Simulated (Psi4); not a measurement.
**M06-L/def2-SVP run of C2H3BFN (SMILES FB1C=NC1)**

Aim: the vertical singlet–triplet gap of C2H3BFN at M06-L/def2-SVP, from 2 runs. 

Program for the calculation: Psi4 1.11.

2 further runs of the same task are left out: 2 set aside as unsound or not needed. Runs told in other sessions of the task aren't counted.

**1. The molecule**

C2H3BFN: 8 atoms, total charge 0, spin state singlet. As SMILES, `FB1C=NC1`. The shape is that of a PBE0-D4/def2-TZVP optimisation.

Bond lengths: F1–B2 1.312 Å, B2–C3 1.553 Å, C3–N4 1.291 Å, B2–C5 1.580 Å, N4–C5 1.510 Å, C3–H6 1.087 Å, C5–H7 1.093 Å, C5–H8 1.090 Å. Some angles: F1–B2–C3 135.6°, F1–B2–C5 135.3°, C3–B2–C5 86.1°, B2–C3–N4 90.7°, C3–N4–C5 99.2°, B2–C5–N4 82.2°, B2–C3–H6 145.8°, N4–C3–H6 122.6°, B2–C5–H7 120.5°, B2–C5–H8 118.9°.

**2. A single-point energy at M06-L/def2-SVP**

job.py

```python
import psi4

psi4.set_memory('2200 MB')
psi4.set_num_threads(1)
psi4.set_output_file('c2h3bfn.out', False)

mol = psi4.geometry("""
0 1
F      0.213200    -1.007300     1.918400
B     -0.024100    -0.304800     0.836200
C      0.319000     1.128500     0.345800
N      0.303900     0.728600    -0.881200
C     -0.301700    -0.640600    -0.682300
H      0.656500     2.120900     0.633900
H      0.257100    -1.432700    -1.186200
H     -1.331600    -0.649700    -1.040300
units angstrom
symmetry c1
""")

options = {'basis': 'def2-SVP', 'puream': True, 'e_convergence': 1e-09, 'd_convergence': 1e-08, 'scf_type': 'pk', 'dft_radial_points': 99, 'dft_spherical_points': 590}
psi4.set_options(options)

result, w = psi4.energy("m06-l", return_wfn=True)
psi4.oeprop(w, "QUADRUPOLE", "WIBERG_LOWDIN_INDICES", "MAYER_INDICES", title="M06-L")
print(f'm06-l energy: {result:.10f} Eh')
```

Command:

```
$ python job.py
```

c2h3bfn.out:

```text
[...]
  Running in c1 symmetry.
[...]
  Nuclear repulsion =  145.302480494240513
[...]
  Multiplicity = 1
[...]
  Nalpha       = 18
  Nbeta        = 18
[...]
    Number of basis functions: 85
[...]
   @RKS iter   1:  -256.98256193312187   -1.85472e-01   7.91717e-03 DIIS/ADIIS
[...]
   @RKS iter  13:  -257.23093921522025   -1.59162e-12   4.68097e-09 DIIS
[...]
    Orbital Energies [Eh]
    ---------------------
    Doubly Occupied:
       1A    -24.525086     2A    -14.209399     3A    -10.094031
       4A    -10.077286     5A     -6.715418     6A     -1.191790
       7A     -0.913528     8A     -0.647427     9A     -0.546042
      10A     -0.502444    11A     -0.476694    12A     -0.439468
      13A     -0.433941    14A     -0.407216    15A     -0.378750
      16A     -0.297704    17A     -0.289094    18A     -0.228885
[...]
  @RKS Final Energy:  -257.23093921522025
   => Energetics <=
    Nuclear Repulsion Energy =            145.3024804942405126
    One-Electron Energy =                -638.6077211598501435
    Two-Electron Energy =                 269.4498539716385039
    DFT Exchange-Correlation Energy =     -33.3755525212491122
    Empirical Dispersion Energy =           0.0000000000000000
    VV10 Nonlocal Energy =                  0.0000000000000000
    Total Energy =                       -257.2309392152202463
[...]
 Multipole Moments:
 ------------------------------------------------------------------------------------
     Multipole            Electronic (a.u.)      Nuclear  (a.u.)        Total (a.u.)
 ------------------------------------------------------------------------------------
 L = 1.  Multiply by 2.5417464519 to convert [e a0] to [Debye]
 Dipole X            :          0.4298022           -0.6714293           -0.2416271
 Dipole Y            :         -1.4188788            1.3570595           -0.0618193
 Dipole Z            :          4.6454345           -4.4530754            0.1923591
 Magnitude           :                                                    0.3149719
 L = 2.  Multiply by 1.3450342976 to convert [e a0^2] to [Debye ang]
 Quadrupole XX       :        -34.4341021           14.7365573          -19.6975448
 Quadrupole XY       :        -18.2434039           18.2433946           -0.0000093
[...]
```

Standard output:

```text
m06-l energy: -257.2309392152 Eh
```

Wall time 66 s (1 thread of Intel Xeon Platinum 8259CL at 2.50GHz (Skylake/Cascade Lake), shared host); peak memory 1.5 GiB.

**3. The triplet at the same level**

c2h3bfn.xyz

```xyz
8
C2H3BFN
F      0.213200    -1.007300     1.918400
B     -0.024100    -0.304800     0.836200
C      0.319000     1.128500     0.345800
N      0.303900     0.728600    -0.881200
C     -0.301700    -0.640600    -0.682300
H      0.656500     2.120900     0.633900
H      0.257100    -1.432700    -1.186200
H     -1.331600    -0.649700    -1.040300
```

run.py

```python
import psi4

psi4.set_memory(2200000000)
psi4.set_num_threads(1)
psi4.core.set_output_file('run.log', False)

with open('c2h3bfn.xyz') as f:
    atoms = ''.join(f.readlines()[2:])
m = psi4.geometry('0 3\n' + atoms + 'symmetry c1\nno_reorient\nno_com')

psi4.set_options({
    'basis': 'def2-SVP',
    'reference': 'uks',
    'puream': True,
    'e_convergence': 1e-09,
    'd_convergence': 1e-08,
    'scf_type': 'pk',
    'dft_radial_points': 99,
    'dft_spherical_points': 590,
    'maxiter': 100,
})

energy_value, wavefunction = psi4.energy("m06-l", molecule=m, return_wfn=True)
psi4.oeprop(wavefunction, "DIPOLE", "MAYER_INDICES", "WIBERG_LOWDIN_INDICES")
print(f'total energy {energy_value:.8f} hartree = {energy_value * 27.211386:.5f} eV')
```

Command:

```
$ python run.py
```

run.log:

```text
[...]
  Running in c1 symmetry.
[...]
  Nuclear repulsion =  145.302480494240513
[...]
  Multiplicity = 3
[...]
  Nalpha       = 19
  Nbeta        = 17
[...]
    Number of basis functions: 85
[...]
   @UKS iter   1:  -256.86667794749758   -6.95883e-02   8.15787e-03 ADIIS/DIIS
[...]
   @UKS iter  16:  -257.12428409343329   -3.41061e-13   7.75560e-09 DIIS
[...]
   @S^2 Observed:                2.008470320E+00
[...]
    Orbital Energies [Eh]
    ---------------------
    Alpha Occupied:
       1A    -24.505817     2A    -14.245426     3A    -10.099952
       4A    -10.083837     5A     -6.699678     6A     -1.174451
       7A     -0.943020     8A     -0.663072     9A     -0.569100
      10A     -0.501155    11A     -0.489252    12A     -0.443868
      13A     -0.429921    14A     -0.404538    15A     -0.393899
      16A     -0.320098    17A     -0.299501    18A     -0.284640
      19A     -0.126991
    Alpha Virtual:
      20A     -0.002443    21A      0.080695    22A      0.092065
      23A      0.110916    24A      0.122225    25A      0.152300
[...]
  @UKS Final Energy:  -257.12428409343329
   => Energetics <=
    Nuclear Repulsion Energy =            145.3024804942405126
    One-Electron Energy =                -638.5109477344437892
    Two-Electron Energy =                 269.4612614106709998
    DFT Exchange-Correlation Energy =     -33.3770782639009838
    Empirical Dispersion Energy =           0.0000000000000000
    VV10 Nonlocal Energy =                  0.0000000000000000
    Total Energy =                       -257.1242840934332889
  UHF NO Occupations:
  HONO-2 :   17  A 1.9982818
  HONO-1 :   18  A 1.0000000
[...]
 Multipole Moments:
 ------------------------------------------------------------------------------------
     Multipole            Electronic (a.u.)      Nuclear  (a.u.)        Total (a.u.)
 ------------------------------------------------------------------------------------
 L = 1.  Multiply by 2.5417464519 to convert [e a0] to [Debye]
 Dipole X            :         -7.0375460            6.8245569           -0.2129891
 Dipole Y            :          4.8250552           -4.7689129            0.0561423
 Dipole Z            :        -22.5039166           22.0466788           -0.4572378
 Magnitude           :                                                    0.5075260
[...]
```

On the terminal:

```text
total energy -257.12428409 hartree = -6996.70814 eV
```

It took 1.9 min on 1 thread of Intel Xeon Platinum 8259CL at 2.50GHz (Skylake/Cascade Lake), shared host; peak memory 1.5 GiB.

**4. Outcome**

Level: M06-L/def2-SVP.

| quantity | value |
| --- | --- |
| singlet: total energy | -257.23094 Eh |
| singlet: dipole moment | 0.80 D |
| singlet: HOMO energy | -6.23 eV |
| singlet: LUMO energy | -2.44 eV |
| singlet: HOMO–LUMO gap | 3.79 eV |
| triplet: total energy | -257.12428 Eh |
| triplet: dipole moment | 1.29 D |
| triplet: HOMO energy (highest over α and β) | -3.46 eV |
| triplet: ⟨S²⟩ | 2.008 |
| vertical energy of the triplet above the singlet | 2.902 eV |

What this shows: At this shape the triplet lies 2.90 eV (280 kJ/mol) above the singlet.
